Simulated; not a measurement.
# MgZnTe3: what a guessed cell relaxes into

Aim: relax a trial structure of MgZnTe3 and see where it ends, then test the end with a random kick.

Program: an electronic-structure code. Level of theory: DFT PBE, scalar-relativistic, plane waves, PAW. These are calculated values, not measurements.

## (1) The system as given

The structure is cubic, space group Pm-3m (No. 221). The conventional cell has a = 5.293 Å, b = 5.293 Å, c = 5.293 Å, α = 90.00°, β = 90.00°, γ = 90.00°. Mg (site symmetry m-3m) is surrounded by 6 Te at 2.65 Å. Around Zn (site symmetry m-3m) lie 12 Te at 3.74 Å. Around Te (site symmetry 4/mmm) lie 2 Mg at 2.65 Å and 4 Zn at 3.74 Å.

As a file:

```cif
data_structure
_symmetry_space_group_name_H-M 'P 1'
_symmetry_Int_Tables_number 1
_cell_length_a 5.2928
_cell_length_b 5.2928
_cell_length_c 5.2928
_cell_angle_alpha 90.000
_cell_angle_beta 90.000
_cell_angle_gamma 90.000
_cell_volume 148.27
loop_
_atom_site_label
_atom_site_type_symbol
_atom_site_fract_x
_atom_site_fract_y
_atom_site_fract_z
_atom_site_occupancy
Mg1 Mg 0.00000 0.00000 0.00000 1
Zn1 Zn 0.50000 0.50000 0.50000 1
Te1 Te 0.50000 0.00000 0.00000 1
Te2 Te 0.00000 0.50000 0.00000 1
Te3 Te 0.00000 0.00000 0.50000 1
```

Recipe of the guess: random cell by space group and Wyckoff sites (Pm-3m, No. 221). Lengths come from tabulated atomic sizes and are only a guess.

## (2) The guess as it stands, on a coarse mesh

input.yaml reads:

```yaml
crystal:
  lattice:
    - [5.2927956, 0.0, 0.0]
    - [0.0, 5.2927956, 0.0]
    - [0.0, 0.0, 5.2927956]
  atoms:
    - { symbol: Mg, position: [0.0, 0.0, 0.0] }
    - { symbol: Zn, position: [0.5, 0.5, 0.5] }
    - { symbol: Te, position: [0.5, 0.0, 0.0] }
    - { symbol: Te, position: [0.0, 0.5, 0.0] }
    - { symbol: Te, position: [0.0, 0.0, 0.5] }
basis:
  ecutwfc: 420
kpoints:
  mp_grid: { grid: [4, 4, 4] }
hamiltonian:
  xc: pbe
scf:
  occupations: { method: gaussian, width: 0.1 }
  lower_state_search: "off"
output:
  forces: true
  stress: true
  eigenvalues: true
```

Command:

```sh
$ dft run input.yaml --threads 1 --pin off --max-ram 2560MiB --backend cpu --events-out ev --progress --plain --runs-dir out
```

The program printed, cut to the lines that bear on the results:

```text
[...]
SCF converged after 9 iterations
Free energy (F): -26180.754705 eV
[...]
E sigma→0 (E₀):  -26180.736688 eV
Entropy (-TS):   -0.036034 eV (-7.207 meV/atom)
Fermi energy:    7.103441 eV
[...]
--- Forces (eV/Å), atoms counted from 1 ---
  atom   1  Mg    -0.00000000    -0.00000000     0.00000000
  atom   2  Zn     0.00000000    -0.00000000     0.00000000
  atom   3  Te    -0.00000000    -0.00000000     0.00000000
  atom   4  Te     0.00000000     0.00000000     0.00000000
  atom   5  Te     0.00000000     0.00000000     0.00000000
[...]
--- Stress (GPa, compression-positive) ---
        3.893883       0.000000       0.000000
       -0.000000       3.893883       0.000000
        0.000000       0.000000       3.893883
  P = ⅓ Tr σ = 3.8939 GPa (38.939 kbar)
--- Band table (eV; the first three rows and the last of 10) ---
[...]
```

Run time: 11 s. Hardware: 1 thread of Intel Xeon at 2.50GHz (Skylake/Cascade Lake), shared host; peak memory 0.43 GiB.

From the probe: pressure 3.9 GPa, largest force 0.00 eV/Å, gap on this mesh none (metal). A guess like this is first relaxed loosely on the coarse mesh.

## (3) Coarse relaxation

input.yaml: that of step 2 with these lines changed.

```diff
@@ -24 +24,6 @@
   eigenvalues: true
+relax:
+  adjacent_minimum: "off"
+  f_tol: 0.04
+  max_steps: 70
+  cell: { stress_tol: 0.4 }
```

Command:

```sh
$ dft run input.yaml --threads 1 --pin off --max-ram 2560MiB --backend cpu --events-out ev --progress --plain --runs-dir out
```

The program printed:

```text
Warning: RAYON_NUM_THREADS=1 ignored (pool sized by the plan → 1); use --threads N
Engine: dft, x86_64-unknown-linux-gnu
Pseudopotentials: kind: paw
Pseudopotential: Mg, paw, valence charge 10, recommended cutoff 420 eV (normal), Mg.paw
Pseudopotential: Zn, paw, valence charge 12, recommended cutoff 420 eV (normal), Zn.paw
Pseudopotential: Te, paw, valence charge 16, recommended cutoff 420 eV (normal), Te.paw
Functional definition: PBE
  parameter kappa = 0.804
  parameter beta = 0.06672455060314922
  exchange = pbe_x(kappa = kappa, mu = beta*pi^2/3)
  correlation = pbe_c(beta = beta)
Crystal: 5 atoms, lattice volume = 148.271 Å³
Basis set: ecut = 420 eV, 2945 PW (Γ), exchange–correlation on 72×72×72 points (8 copies of the dense FFT grid, shifted against one another)
Bands: 42, of which v1, the nominal top of the filled ones, is band 35 counted from 1 (34 counted from 0)
Symmetry: 48 space group operations
Space group: Pm-3m (ITA 221), of the structure as read, at distance tolerance 5.3e-5 Å
k-points: 10 of 64
Non-local potential: Mg, projectors of the file, l = 0: 3, l = 1: 2, l = 2: 1
Non-local potential: Zn, projectors of the file, l = 0: 2, l = 1: 2, l = 2: 3, l = 3: 1
Non-local potential: Te, projectors of the file, l = 0: 2, l = 1: 2, l = 2: 2, l = 3: 2
PAW form: soft (Blöchl's): semilocal exchange-correlation on the pseudo side does not see the compensation charge
PAW one-centre angular grid: Mg, 110 points (default); XC on 64 Gauss nodes
PAW one-centre angular grid: Zn, 590 points (default); XC on 64 Gauss nodes
PAW one-centre angular grid: Te, 590 points (default); XC on 64 Gauss nodes
Initial density: superposition of atomic densities (neutral atoms: chi_scale 0, normalization atom), corrected by the library's trained network
Initial wavefunctions: pseudopotential atomic-orbital guess
Functional: x = pbe(κ = 0.804, μ = 0.2195149727645171), c = pbe(β = 0.06672455060314922)
SCF iter   1: F=—  HF=-26180.758357 eV  |F-HF|=—  |Δ(HF+E_count)|=         —  Δρ=2.17e-3  dr2=1.16e-2  ethr=1.77e-3  ⟨swp⟩=9.8  Hψ=1839  notcnv=0  defer=2
preconditioner: auto → Kerker (q_TF=auto, 2.407 Å⁻¹)  [metal: Δε(μ)=0.025 eV  Ē_g=8.467 eV  σ=0.100 eV  W_gap=0.14  n_scr=32 (ndim 8)  ℏωp=17.3 eV  f_vac=0.009  D(μ)=7.54/eV (n_scr^D=80)]
SCF iter   2: F=—  HF=-26180.755442 eV  |F-HF|=—  |Δ(HF+E_count)|=   2.91e-3  Δρ=1.53e-3  dr2=4.77e-3  ethr=1.66e-5  ⟨swp⟩=2.0  Hψ=763  notcnv=0  defer=4
SCF iter   3: F=—  HF=-26180.755752 eV  |F-HF|=—  |Δ(HF+E_count)|=   3.10e-4  Δρ=1.20e-3  dr2=1.48e-3  ethr=6.81e-6  ⟨swp⟩=2.0  Hψ=552  notcnv=0  defer=5
SCF iter   4: F=—  HF=-26180.754887 eV  |F-HF|=—  |Δ(HF+E_count)|=   8.64e-4  Δρ=2.63e-4  dr2=1.00e-4  ethr=2.11e-6  ⟨swp⟩=2.0  Hψ=520  notcnv=0  defer=4
SCF iter   5: F=—  HF=-26180.754873 eV  |F-HF|=—  |Δ(HF+E_count)|=   1.45e-5  Δρ=1.36e-4  dr2=3.48e-5  ethr=1.43e-7  ⟨swp⟩=3.0  Hψ=823  notcnv=0  defer=4
SCF iter   6: F=—  HF=-26180.754704 eV  |F-HF|=—  |Δ(HF+E_count)|=   1.69e-4  Δρ=4.19e-5  dr2=6.32e-6  ethr=4.97e-8  ⟨swp⟩=2.9  Hψ=751  notcnv=0  defer=4
SCF iter   7: F=—  HF=-26180.754705 eV  |F-HF|=—  |Δ(HF+E_count)|=   1.53e-6  Δρ=1.74e-5  dr2=8.44e-7  ethr=9.03e-9  ⟨swp⟩=2.0  Hψ=477  notcnv=0  defer=4
SCF iter   8: F=—  HF=-26180.754705 eV  |F-HF|=—  |Δ(HF+E_count)|=   1.41e-7  Δρ=7.55e-6  dr2=1.79e-7  ethr=1.21e-9  ⟨swp⟩=2.0  Hψ=744  notcnv=0  defer=4
SCF iter   9: F=-26180.754705 eV  HF=-26180.754705 eV  |F-HF|=1.84e-8  |Δ(HF+E_count)|=   5.40e-8  Δρ=2.95e-6  dr2=2.32e-8  ethr=1.43e-10  ⟨swp⟩=10.3  Hψ=1931  notcnv=0
SCF 1 converged in 9 iterations: F = -26180.754705 eV  dr2 = 2.32e-8
relax step   1: F+E_penalty+E_count = -26180.75470488 eV  Δ(F+E_penalty+E_count) = +0.000e0 eV  max|allowed force component| = 1.379e-29 eV/Å  Δτ_max = 0.0000 Å  P = +3.894 GPa  Ω = 148.271 Å³  (9 SCF iters, dr2 threshold 1.00e-7 eV, accepted)
Crystal: 5 atoms, lattice volume = 162.606 Å³
Basis set: ecut = 420 eV, 3191 PW (Γ), exchange–correlation on 72×72×72 points (8 copies of the dense FFT grid, shifted against one another)
Initial density: handed on by an earlier stage of this run
Initial wavefunctions: those handed on with the density
iter 1 solved again at ethr=7.14e-5 eV; its pass at ethr=3.10e-3 eV (dr2=5.00e-2 eV) is discarded
SCF iter   1: F=—  HF=-26180.962769 eV  |F-HF|=—  |Δ(HF+E_count)|=         —  Δρ=3.38e-3  dr2=5.17e-2  ethr=7.14e-5  ⟨swp⟩=1.9  Hψ=2247  notcnv=0
preconditioner: auto → LDOS  [metal: Δε(μ)=0.032 eV  Ē_g=8.155 eV  σ=0.100 eV  W_gap=0.18  n_scr=32 (ndim 8)  ℏωp=16.5 eV  f_vac=0.012  D(μ)=8.93/eV (n_scr^D=80)  β→1.0]
SCF iter   2: F=—  HF=-26180.943819 eV  |F-HF|=—  |Δ(HF+E_count)|=   1.90e-2  Δρ=1.94e-3  dr2=6.81e-3  ethr=7.14e-5  ⟨swp⟩=2.0  Hψ=626  notcnv=0
SCF iter   3: F=—  HF=-26180.945739 eV  |F-HF|=—  |Δ(HF+E_count)|=   1.92e-3  Δρ=2.23e-3  dr2=4.98e-3  ethr=9.73e-6  ⟨swp⟩=2.7  Hψ=666  notcnv=0
SCF iter   4: F=—  HF=-26180.943313 eV  |F-HF|=—  |Δ(HF+E_count)|=   2.43e-3  Δρ=7.18e-4  dr2=1.15e-3  ethr=7.12e-6  ⟨swp⟩=2.2  Hψ=615  notcnv=0
SCF iter   5: F=—  HF=-26180.943021 eV  |F-HF|=—  |Δ(HF+E_count)|=   2.91e-4  Δρ=1.74e-4  dr2=1.15e-4  ethr=1.64e-6  ⟨swp⟩=2.0  Hψ=520  notcnv=0
SCF iter   6: F=—  HF=-26180.942816 eV  |F-HF|=—  |Δ(HF+E_count)|=   2.06e-4  Δρ=5.00e-5  dr2=1.45e-5  ethr=1.64e-7  ⟨swp⟩=2.0  Hψ=561  notcnv=0
SCF iter   7: F=—  HF=-26180.942813 eV  |F-HF|=—  |Δ(HF+E_count)|=   3.20e-6  Δρ=2.07e-5  dr2=1.47e-6  ethr=2.06e-8  ⟨swp⟩=2.0  Hψ=522  notcnv=0
SCF iter   8: F=-26180.942812 eV  HF=-26180.942812 eV  |F-HF|=4.99e-8  |Δ(HF+E_count)|=   1.28e-7  Δρ=4.82e-6  dr2=6.86e-8  ethr=7.14e-10  ⟨swp⟩=9.4  Hψ=1833  notcnv=0
SCF 2 converged in 8 iterations: F = -26180.942812 eV  dr2 = 6.86e-8
relax step   2: F+E_penalty+E_count = -26180.94281244 eV  Δ(F+E_penalty+E_count) = -1.881e-1 eV  max|allowed force component| = 5.964e-29 eV/Å  Δτ_max = 0.0000 Å  P = +0.628 GPa  Ω = 162.606 Å³  energy of the carried Pulay correction = -2.140e-3 eV  (8 SCF iters, dr2 threshold 5.00e-7 eV, accepted)
Crystal: 5 atoms, lattice volume = 165.686 Å³
Basis set: ecut = 420 eV, 3239 PW (Γ), exchange–correlation on 72×72×72 points (8 copies of the dense FFT grid, shifted against one another)
iter 1 solved again at ethr=2.57e-6 eV; its pass at ethr=3.10e-3 eV (dr2=1.80e-3 eV) is discarded
SCF iter   1: F=—  HF=-26180.950361 eV  |F-HF|=—  |Δ(HF+E_count)|=         —  Δρ=6.37e-4  dr2=1.88e-3  ethr=2.57e-6  ⟨swp⟩=2.0  Hψ=2190  notcnv=0
preconditioner: auto → LDOS  [metal: Δε(μ)=0.038 eV  Ē_g=8.110 eV  σ=0.100 eV  W_gap=0.21  n_scr=32 (ndim 8)  ℏωp=16.3 eV  f_vac=0.015  D(μ)=8.54/eV (n_scr^D=80)  β→1.0]
SCF iter   2: F=—  HF=-26180.949657 eV  |F-HF|=—  |Δ(HF+E_count)|=   7.04e-4  Δρ=3.66e-4  dr2=2.60e-4  ethr=2.57e-6  ⟨swp⟩=2.0  Hψ=571  notcnv=0
SCF iter   3: F=—  HF=-26180.949539 eV  |F-HF|=—  |Δ(HF+E_count)|=   1.18e-4  Δρ=4.67e-4  dr2=2.14e-4  ethr=3.72e-7  ⟨swp⟩=3.0  Hψ=595  notcnv=0
SCF iter   4: F=—  HF=-26180.949440 eV  |F-HF|=—  |Δ(HF+E_count)|=   9.86e-5  Δρ=1.59e-4  dr2=5.01e-5  ethr=3.05e-7  ⟨swp⟩=3.0  Hψ=577  notcnv=0
SCF iter   5: F=—  HF=-26180.949421 eV  |F-HF|=—  |Δ(HF+E_count)|=   1.94e-5  Δρ=4.03e-5  dr2=4.95e-6  ethr=7.16e-8  ⟨swp⟩=2.0  Hψ=545  notcnv=0
SCF iter   6: F=-26180.949419 eV  HF=-26180.949419 eV  |F-HF|=4.51e-7  |Δ(HF+E_count)|=   1.34e-6  Δρ=9.49e-6  dr2=4.17e-7  ethr=7.14e-10  ⟨swp⟩=5.1  Hψ=2033  notcnv=0
SCF 3 converged in 6 iterations: F = -26180.949419 eV  dr2 = 4.17e-7
relax step   3: F+E_penalty+E_count = -26180.94941896 eV  Δ(F+E_penalty+E_count) = -6.607e-3 eV  max|allowed force component| = 1.231e-29 eV/Å  Δτ_max = 0.0000 Å  P = +0.113 GPa  Ω = 165.686 Å³  energy of the carried Pulay correction = -2.574e-3 eV  (6 SCF iters, dr2 threshold 5.00e-7 eV, accepted)
Basis set: ecut = 420 eV, 3239 PW (Γ), exchange–correlation on 80×80×80 points (8 copies of the dense FFT grid, shifted against one another)
Initial wavefunctions: pseudopotential atomic-orbital guess (no wavefunctions were taken with the density)
iter 1 solved again at ethr=7.36e-7 eV; its pass at ethr=3.10e-3 eV (dr2=5.15e-4 eV) is discarded
SCF iter   1: F=—  HF=-26180.943110 eV  |F-HF|=—  |Δ(HF+E_count)|=         —  Δρ=5.13e-4  dr2=1.38e-5  ethr=7.36e-7  ⟨swp⟩=3.0  Hψ=2893  notcnv=0
preconditioner: auto → LDOS  [metal: Δε(μ)=0.040 eV  Ē_g=8.113 eV  σ=0.100 eV  W_gap=0.22  n_scr=32 (ndim 8)  ℏωp=16.3 eV  f_vac=0.014  D(μ)=8.44/eV (n_scr^D=80)  β→1.0]
SCF iter   2: F=—  HF=-26180.951591 eV  |F-HF|=—  |Δ(HF+E_count)|=   8.48e-3  Δρ=8.75e-5  dr2=8.71e-6  ethr=1.97e-8  ⟨swp⟩=2.0  Hψ=750  notcnv=0
SCF iter   3: F=—  HF=-26180.951578 eV  |F-HF|=—  |Δ(HF+E_count)|=   1.34e-5  Δρ=8.49e-5  dr2=6.63e-6  ethr=1.24e-8  ⟨swp⟩=2.0  Hψ=542  notcnv=0
SCF iter   4: F=—  HF=-26180.951586 eV  |F-HF|=—  |Δ(HF+E_count)|=   8.64e-6  Δρ=3.03e-5  dr2=9.43e-7  ethr=9.47e-9  ⟨swp⟩=2.0  Hψ=512  notcnv=0
SCF iter   5: F=—  HF=-26180.951586 eV  |F-HF|=—  |Δ(HF+E_count)|=   6.64e-7  Δρ=6.21e-6  dr2=7.89e-8  ethr=1.35e-9  ⟨swp⟩=2.0  Hψ=530  notcnv=0
SCF iter   6: F=—  HF=-26180.951586 eV  |F-HF|=—  |Δ(HF+E_count)|=   1.46e-8  Δρ=1.56e-6  dr2=1.24e-8  ethr=1.13e-10  ⟨swp⟩=2.0  Hψ=566  notcnv=0
SCF iter   7: F=-26180.951586 eV  HF=-26180.951586 eV  |F-HF|=1.24e-9  |Δ(HF+E_count)|=   1.84e-8  Δρ=5.31e-7  dr2=1.62e-9  ethr=4.57e-12  ⟨swp⟩=5.4  Hψ=1558  notcnv=0
SCF 4 converged in 7 iterations: F = -26180.951586 eV  dr2 = 1.62e-9
relax step   4: F+E_penalty+E_count = -26180.95158576 eV  Δ(F+E_penalty+E_count) = -2.167e-3 eV  max|allowed force component| = 6.503e-30 eV/Å  Δτ_max = 0.0000 Å  P = +0.106 GPa  Ω = 165.686 Å³  stress off target by 1.06e-1 GPa  SCF on the basis re-selected at this cell (its energy is not comparable with the rows above)  (7 SCF iters)
basis re-selected at this cell: Δ(F+E_penalty+E_count) = -2.167e-3 eV, ΔP = -0.007 GPa vs the last step (what re-selecting the basis moved, of the pressure what is left beyond the Pulay correction that the steps carried, after the strain that the cell walked since its last selection, with what the two solves' SCF thresholds leave and, on support functions, any second-order correction that the steps lacked; it is no measure of the basis error at this ecutwfc). The dense FFT grid was sized anew with the basis: this SCF ran on 40×40×40 points, the steps before it on 36×36×36, so part of this shift can come from that change (see relax.cell in the input reference). This SCF's stress stands 1.06e-1 GPa from its target on what of the cell is left free (relax.cell.stress_tol is 4.00e-1 GPa) and its largest allowed force component is 6.50e-30 eV/Å (relax.f_tol is 4.00e-2 eV/Å): within both
SCF converged after 7 iterations
Free energy (F): -26180.951586 eV
Harris-Foulkes:  -26180.951586 eV  (|F-HF|=1.24e-9)
Internal energy: -26180.909389 eV  (E = F + TS)
E sigma→0 (E₀):  -26180.930488 eV
Entropy (-TS):   -0.042196 eV (-8.439 meV/atom)
Fermi energy:    5.727832 eV
--- Per-component energies (eV) ---
  E_band       = -1246.340297
  E_kinetic    = 743.853092
  E_local      = -7936.432840  (includes V_loc(G=0)·N_el)
  E_nonlocal   = -220.815010
  E_hartree    = 4063.706418
  E_xc         = -534.225805
  E_vxc        = -394.942750  (∫ρ·V_xc dr)
  E_paw        = -16107.429959  (= ΣΔE_a)
  E_vpaw       = -1565.414587  (= ΣTr[D̂ρ^β])
  E_aug_tail   = -0.000984  (compensation charges beyond the density's cutoff)
  E_ewald      = -6189.564303
  E_smearing   = -0.042196  (= −TS)
  E_closure    = -0.000000  (closes the sum)
  Σ components = -26180.951586   (vs F -26180.951586, Δ=0.00e0)
--- Forces (eV/Å), atoms counted from 1 ---
  atom   1  Mg     0.00000000    -0.00000000    -0.00000000
  atom   2  Zn     0.00000000    -0.00000000     0.00000000
  atom   3  Te    -0.00000000     0.00000000     0.00000000
  atom   4  Te    -0.00000000     0.00000000     0.00000000
  atom   5  Te     0.00000000    -0.00000000    -0.00000000
  max |Σ_I F_I| component: 6.93e-30 eV/Å
--- Stress (GPa, compression-positive) ---
        0.106487       0.000000       0.000000
        0.000000       0.106487      -0.000000
        0.000000      -0.000000       0.106487
  P = ⅓ Tr σ = 0.1065 GPa (1.065 kbar)
--- Band table (eV; the first three rows and the last of 10) ---
  k-point 0: bands = ["-69.6137", "-36.3707", "-36.3707", "-36.3707", "-30.7335", "-30.7335", "-30.7335", "-30.7335", "-30.7335", "-30.7293", "-30.6514", "-30.6514", "-30.6514", "-30.6425", "-30.6425", "-30.6425", "-30.6404", "-30.6358", "-30.6358", "-5.7821", "-4.0719", "-4.0719", "-0.1225", "-0.1225", "-0.1225", "-0.1183", "-0.1183", "2.1657", "2.1657", "2.1657", "4.0963", "5.2609", "5.2609", "5.2609", "5.7949", "5.7949", "5.7949", "7.7904", "10.5364", "10.5364", "10.5364", "10.8802"]
  k-point 1: bands = ["-69.6137", "-36.3711", "-36.3707", "-36.3707", "-30.7335", "-30.7335", "-30.7335", "-30.7335", "-30.7330", "-30.7299", "-30.6514", "-30.6501", "-30.6501", "-30.6438", "-30.6438", "-30.6425", "-30.6397", "-30.6358", "-30.6358", "-5.6094", "-4.3376", "-4.0596", "-0.1281", "-0.1281", "-0.1244", "-0.1223", "-0.1172", "2.3289", "2.3630", "2.3630", "3.9997", "4.8553", "4.8553", "5.0187", "5.5217", "5.6743", "5.6743", "8.9122", "9.7806", "10.5559", "10.5559", "10.7093"]
  k-point 2: bands = ["-69.6137", "-36.3715", "-36.3708", "-36.3708", "-30.7335", "-30.7335", "-30.7335", "-30.7335", "-30.7321", "-30.7307", "-30.6514", "-30.6470", "-30.6470", "-30.6469", "-30.6469", "-30.6425", "-30.6389", "-30.6359", "-30.6357", "-5.3196", "-4.7169", "-4.0471", "-0.1335", "-0.1335", "-0.1307", "-0.1221", "-0.1157", "2.6410", "2.6410", "2.9245", "3.0852", "4.3048", "4.3048", "4.8092", "5.7104", "5.7104", "6.1724", "8.4640", "10.2006", "10.2006", "10.6538", "10.9427"]
  k-point 9: bands = ["-69.6137", "-36.3716", "-36.3716", "-36.3716", "-30.7349", "-30.7329", "-30.7329", "-30.7322", "-30.7322", "-30.7322", "-30.6479", "-30.6479", "-30.6479", "-30.6461", "-30.6461", "-30.6461", "-30.6356", "-30.6356", "-30.6356", "-4.6173", "-4.6173", "-4.6173", "-0.1162", "-0.1162", "-0.1136", "-0.1136", "-0.1136", "0.2069", "2.6813", "2.6813", "2.6813", "4.0160", "5.5224", "5.5224", "6.6589", "6.6589", "6.6589", "10.5401", "10.5401", "10.5401", "11.3040", "11.3040"]
--- Relaxed structure (3 steps of the walk, 3 accepted, 1 SCFs on fresh bases) ---
  F+E_penalty+E_count = -26180.95158576 eV   max|allowed force component| = 6.503e-30 eV/Å   (the final SCF, on the basis selected at the relaxed cell)
  cell:  # Å, volume = 165.6863 Å³
    - [5.49240041425759, 9.790143883968448e-34, -3.851859888774472e-34]
    - [9.790143883968448e-34, 5.49240041425759, 0.0]
    - [-1.2839532962581572e-34, 0.0, 5.49240041425759]
  atoms:
    - { symbol: Mg, position: [-4.2452390726431873e-35, -1.6980956290529067e-35, 3.638776347983122e-36] }
    - { symbol: Zn, position: [0.5, 0.5, 0.5] }
    - { symbol: Te, position: [0.5, -7.88401542042785e-36, 2.1226195363216466e-36] }
    - { symbol: Te, position: [-1.212925449350581e-35, 0.5, 2.1226195363216493e-36] }
    - { symbol: Te, position: [-1.2129254493511308e-35, 4.245239072532982e-36, 0.5] }
```

It took 50 s on 1 thread of Intel Xeon at 2.50GHz (Skylake/Cascade Lake), shared host; peak memory 0.46 GiB.

The steps of the relaxation:

```csv
step,E - E(step 1) (eV/cell),largest force component (eV/Å),pressure (GPa),volume (Å³)
1,0.0000,0.0000,3.89,148.27
2,-0.1881,0.0000,0.63,162.61
3,-0.1947,0.0000,0.11,165.69
4,-0.1969,0.0000,0.11,165.69
```

Step 1 is the start. Step 4 repeats the geometry before it on a plane-wave basis chosen anew for that cell, so its energy need not be comparable with the rows above.

|  | before | after | change |
| --- | --- | --- | --- |
| a (Å) | 5.293 | 5.492 | +3.8 % |
| b (Å) | 5.293 | 5.492 | +3.8 % |
| c (Å) | 5.293 | 5.492 | +3.8 % |
| volume (Å³/atom) | 29.65 | 33.14 | +11.7 % |
| shortest distance (Å) | 2.646 | 2.746 | +3.8 % |
| space group (0.01 Å) | Pm-3m | Pm-3m | same |

Forces and stress were held to the start's 48 operations: a distortion of lower symmetry was not tested.

(Continued in part 2 of 2.)
